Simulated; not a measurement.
Predict the output of the script below (unnamed code's Python interface).

Script `ch6o2sesi.py`:
```python
# -*- coding: utf-8 -*-
import dft as az
import numpy as np

DECK = """
crystal:
  periodic: [false, false, false]
  atoms:
    - { symbol: C, position_ang: [1.5454, -0.0472, 0.6005] }
    - { symbol: O, position_ang: [0.7275, -0.7075, -0.3327] }
    - { symbol: Si, position_ang: [-0.8238, 0.0617, -0.3557] }
    - { symbol: O, position_ang: [-0.7299, 1.5294, -1.2418] }
    - { symbol: Se, position_ang: [-2.3271, -1.3246, -1.3632] }
    - { symbol: H, position_ang: [1.1323, -0.1251, 1.6315] }
    - { symbol: H, position_ang: [1.711, 1.0168, 0.318] }
    - { symbol: H, position_ang: [2.5381, -0.5422, 0.6076] }
    - { symbol: H, position_ang: [-1.2851, 0.3366, 1.0152] }
    - { symbol: H, position_ang: [-0.4176, 2.2008, -0.5843] }
    - { symbol: H, position_ang: [-2.0708, -2.3989, -0.2953] }
basis:
  gaussian: { orbitals: def2-SVP }
hamiltonian:
  xc: hf
output:
  forces: true
"""

session = az.Session.from_yaml(DECK)
report = session.plan(threads=1).execute().report

print("reference energy %16.6f eV" % report["reference_energy_ev"])
print("total energy     %16.6f eV" % report["free_energy_ev"])
print("occupied orbitals outside the frozen core (up, down):", report["n_occupied"], " frozen:", report["n_frozen"], " virtual:", report["n_virtual"])
symbols = ["C", "O", "Si", "O", "Se", "H", "H", "H", "H", "H", "H"]

forces = np.array(report["forces_ev_ang"])
print("largest force", round(float(np.linalg.norm(forces, axis=1).max()), 4), "eV/A, rms", round(float(np.sqrt((forces ** 2).mean())), 4))
charges = report["charge_distribution"]
print("dipole moment", round(4.803205 * float(np.linalg.norm(charges["dipole_moment_e_ang"])), 3), "D")
print("Mulliken:", [(s, round(q, 3)) for s, q in zip(symbols, charges["mulliken_charges_e"])])
```

```console
$ python ch6o2sesi.py
reference energy    -78352.757500 eV
total energy        -78352.757500 eV
occupied orbitals outside the frozen core (up, down): [38, 38]  frozen: 0  virtual: [84, 84]
largest force 3.1928 eV/A, rms 1.0688
dipole moment 3.813 D
Mulliken: [('C', 0.204), ('O', -0.696), ('Si', 1.114), ('O', -0.568), ('Se', -0.31), ('H', 0.034), ('H', 0.018), ('H', 0.054), ('H', -0.142), ('H', 0.226), ('H', 0.064)]
```

Notes:
- Total energies depend on the basis set; only differences at equal settings carry meaning.
- The geometry is a force-field or estimated start, not a minimum of this method, and the basis set is short of its limit.
- Timing: 2.8 s on 1 thread of Arm Neoverse V2, on a shared host, peak memory 0.31 GiB.

(A comment or docstring line of the script was reworded after the run, the code is as it ran; lines on the test bed's own set-up are left out of the output.)
